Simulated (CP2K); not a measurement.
# PM3 run of SiCNCl2F (SMILES N#C[Si](F)(Cl)Cl)

Aim: the vertical ionisation energy of SiCNCl2F at PM3, from 2 runs. 

The calculation is run with CP2K 2026.2.

10 further runs of the same task are left out: 5 that didn't finish, 5 set aside as unsound or not needed. Runs told in other sessions of the task aren't counted.

**1. The system as given**

SiCNCl2F has 6 atoms, charge 0, and is taken as a singlet. As SMILES, `N#C[Si](F)(Cl)Cl`. Geometry: relaxed at PBE0-D4/def2-TZVP.

Bond lengths: N1–C2 1.151 Å, C2–Si3 1.830 Å, Si3–F4 1.572 Å, Si3–Cl5 2.006 Å, Si3–Cl6 2.006 Å. Angles: N1–C2–Si3 179.1°, C2–Si3–F4 107.4°, C2–Si3–Cl5 109.0°, C2–Si3–Cl6 109.0°, F4–Si3–Cl5 109.6°, F4–Si3–Cl6 109.6°, Cl5–Si3–Cl6 112.0°.

**2. The energy at PM3**

Input file molecule.inp:

```
&GLOBAL
    PROJECT_NAME molecule
    RUN_TYPE ENERGY
    PRINT_LEVEL MEDIUM
&END

&FORCE_EVAL
    METHOD QUICKSTEP
    &DFT
        &QS
            METHOD PM3
            EPS_DEFAULT 1.0E-10
            &SE
                &COULOMB
                    CUTOFF [angstrom] 50
                    RC_RANGE [angstrom] 0
                &END
                &EXCHANGE
                    CUTOFF [angstrom] 50
                    RC_RANGE [angstrom] 0
                &END
            &END
        &END
        # cluster boundary conditions
        &POISSON
            PERIODIC NONE
            POISSON_SOLVER ANALYTIC
        &END
        &SCF
            SCF_GUESS ATOMIC
            EPS_SCF 1.0E-06
            MAX_SCF 80
            ADDED_MOS 8
            &DIAGONALIZATION
                ALGORITHM STANDARD
            &END
            &MIXING
                METHOD DIRECT_P_MIXING
                ALPHA 0.4
            &END
        &END
        # extra output
        &PRINT
            &MOMENTS
                PERIODIC F
                REFERENCE COM
                MAX_MOMENT 1
            &END
            &MO ON
                ENERGIES T
                OCCUPATION_NUMBERS T
                NDIGITS 6
                &EACH
                    QS_SCF 0
                &END
                ADD_LAST NUMERIC
            &END
            &HIRSHFELD OFF
            &END
        &END
    &END
    # structure
    &SUBSYS
        &CELL
            ABC 11.2 10.8 10.9
            PERIODIC NONE
        &END
        &COORD
            N      1.752600    -1.361000     1.114200
            C      0.923100    -0.763300     0.585900
            Si    -0.381900     0.210300    -0.249400
            F     -1.471500    -0.801900    -0.758800
            Cl     0.422900     1.177100    -1.812500
            Cl    -1.203100     1.474700     1.074300
        &END
        &TOPOLOGY
            &CENTER_COORDINATES
            &END
        &END
    &END
&END
```

Run with:

```bash
$ OMP_NUM_THREADS=1 cp2k.psmp molecule.inp > molecule.out
```

The program printed, shortened:

```text
CP2K| version string:                                       CP2K version 2026.2
[...]
 GLOBAL| Method name                                                        CP2K
[...]
 GLOBAL| Run type                                                         ENERGY
[...]
 *** WARNING in qs_environment.F:2210 :: More added MOs requested than     ***
 *** available. The full set of unoccupied MOs will be used. Use           ***
 *** 'ADDED_MOS -1' to always use all available MOs and to get rid of this ***
[...]
                             - Atoms:                                          6
[...]
                             - Spherical basis functions:                     24
[...]
 Number of electrons:                                                         34
[...]
     1 P_Mix/Diag. 0.40E+00    0.0     0.65095000       -47.5701680674 -4.76E+01
[...]
    16 DIIS/Diag.  0.27E-06    0.0     0.00000073       -52.6077471932 -2.19E-11
  *** SCF run converged in    16 steps ***
  Core-core repulsion energy [eV]:                           2205.20046154579086
  Core Hamiltonian energy [eV]:                             -2299.15096760161396
  Two-electron integral energy [eV]:                        -2675.15819329533542
  Electronic energy [eV]:                                   -3636.73006424928190
  Total energy [eV]:                                        -1431.52960270349081
  Atomic reference energy [eV]:                              1424.88323939203883
  Heat of formation [kcal/mol]:                              -153.26879119537489
[...]
 SE_DIPOLE| Moment [Debye]          1.49358181      -0.17114270       0.85774307
 SE_DIPOLE| Derivative [a.u.]       0.00000000       0.00000000       0.00000000
 ENERGY| Total FORCE_EVAL ( QS ) energy [hartree]            -52.607747193224021
[...]
```

Wall time 0.96 s (1 thread of AMD EPYC 7R32 (Zen 2), shared host); peak memory 0.19 GiB.

**3. The doublet cation**

Input file gas.inp:

```
&GLOBAL
 PROJECT_NAME gas
 RUN_TYPE ENERGY
 PRINT_LEVEL MEDIUM
&END GLOBAL

&FORCE_EVAL
 METHOD QUICKSTEP
 &DFT
  CHARGE 1
  MULTIPLICITY 2
  UKS T
  &QS
   METHOD PM3
   EPS_DEFAULT 1.0E-10
   &SE
    &COULOMB
     CUTOFF [angstrom] 50
     RC_RANGE [angstrom] 0
    &END COULOMB
    &EXCHANGE
     CUTOFF [angstrom] 50
     RC_RANGE [angstrom] 0
    &END EXCHANGE
   &END SE
  &END QS
  &POISSON
   PERIODIC NONE
   POISSON_SOLVER ANALYTIC
  &END POISSON
  &SCF
   SCF_GUESS ATOMIC
   EPS_SCF 1.0E-06
   MAX_SCF 40
   &OT
    MINIMIZER CG
    PRECONDITIONER FULL_SINGLE_INVERSE
   &END OT
   &OUTER_SCF
    EPS_SCF 1.0E-06
    MAX_SCF 10
   &END OUTER_SCF
  &END SCF
  &PRINT
   &MOMENTS
    PERIODIC F
    REFERENCE COM
    MAX_MOMENT 1
   &END MOMENTS
   &MO_CUBES
    NLUMO 3
    NHOMO -1
    WRITE_CUBE F
   &END MO_CUBES
   &HIRSHFELD OFF
   &END HIRSHFELD
  &END PRINT
 &END DFT
 &SUBSYS
  &CELL
   ABC 11.2 10.8 10.9
   PERIODIC NONE
  &END CELL
  &COORD
   N      1.752600    -1.361000     1.114200
   C      0.923100    -0.763300     0.585900
   Si    -0.381900     0.210300    -0.249400
   F     -1.471500    -0.801900    -0.758800
   Cl     0.422900     1.177100    -1.812500
   Cl    -1.203100     1.474700     1.074300
  &END COORD
  &TOPOLOGY
   &CENTER_COORDINATES
   &END CENTER_COORDINATES
  &END TOPOLOGY
 &END SUBSYS
&END FORCE_EVAL
```

Run with:

```bash
$ OMP_NUM_THREADS=1 cp2k.psmp -i gas.inp -o gas.out
```

The program printed, shortened:

```text
CP2K| version string:                                       CP2K version 2026.2
[...]
 GLOBAL| Method name                                                        CP2K
[...]
 GLOBAL| Run type                                                         ENERGY
[...]
                             - Atoms:                                          6
[...]
                             - Spherical basis functions:                     24
[...]
 Number of electrons:                                                         17
[...]
     1 OT CG       0.80E-01    0.0     0.19037917       -47.1903230168 -4.72E+01
[...]
    34 OT CG       0.26E+00    0.0     0.00000094       -52.2029866876 -1.57E-10
  *** SCF run converged in    34 steps ***
  Core-core repulsion energy [eV]:                           2205.20046154579086
  Core Hamiltonian energy [eV]:                             -2244.43436742615950
  Two-electron integral energy [eV]:                        -2762.56320667154841
  Electronic energy [eV]:                                   -3625.71597076193348
  Total energy [eV]:                                        -1420.51550921614262
  Atomic reference energy [eV]:                              1424.88323939203883
  Heat of formation [kcal/mol]:                               100.72225861829172
[...]
 SE_DIPOLE| Moment [Debye]          0.15788524      -3.21842407       3.97324410
 SE_DIPOLE| Derivative [a.u.]       0.00000000       0.00000000       0.00000000
 *** WARNING in qs_scf_post_se.F:140 :: Printing of MO cube files not ***
 *** implemented for Semi-Empirical method.                           ***
 ENERGY| Total FORCE_EVAL ( QS ) energy [hartree]            -52.202986687642657
[...]
```

Wall time 3.6 s (1 thread of AMD EPYC 7R32 (Zen 2), shared host); peak memory 0.19 GiB.

**4. Results**

Level: PM3.

```
                                          quantity            value
                    singlet SiCNCl2F: total energy     -52.60775 Eh
                   singlet SiCNCl2F: dipole moment           1.73 D
                     singlet SiCNCl2F: HOMO energy        -11.18 eV
                     singlet SiCNCl2F: LUMO energy         -1.26 eV
                   singlet SiCNCl2F: HOMO–LUMO gap          9.92 eV
               singlet SiCNCl2F: heat of formation  -153.3 kcal/mol
                      doublet cation: total energy     -52.20299 Eh
                 doublet cation: heat of formation   100.7 kcal/mol
vertical ionisation energy (to the doublet cation)        11.014 eV
```

In words: Removing an electron at fixed nuclei costs 11.01 eV (254 kcal/mol).
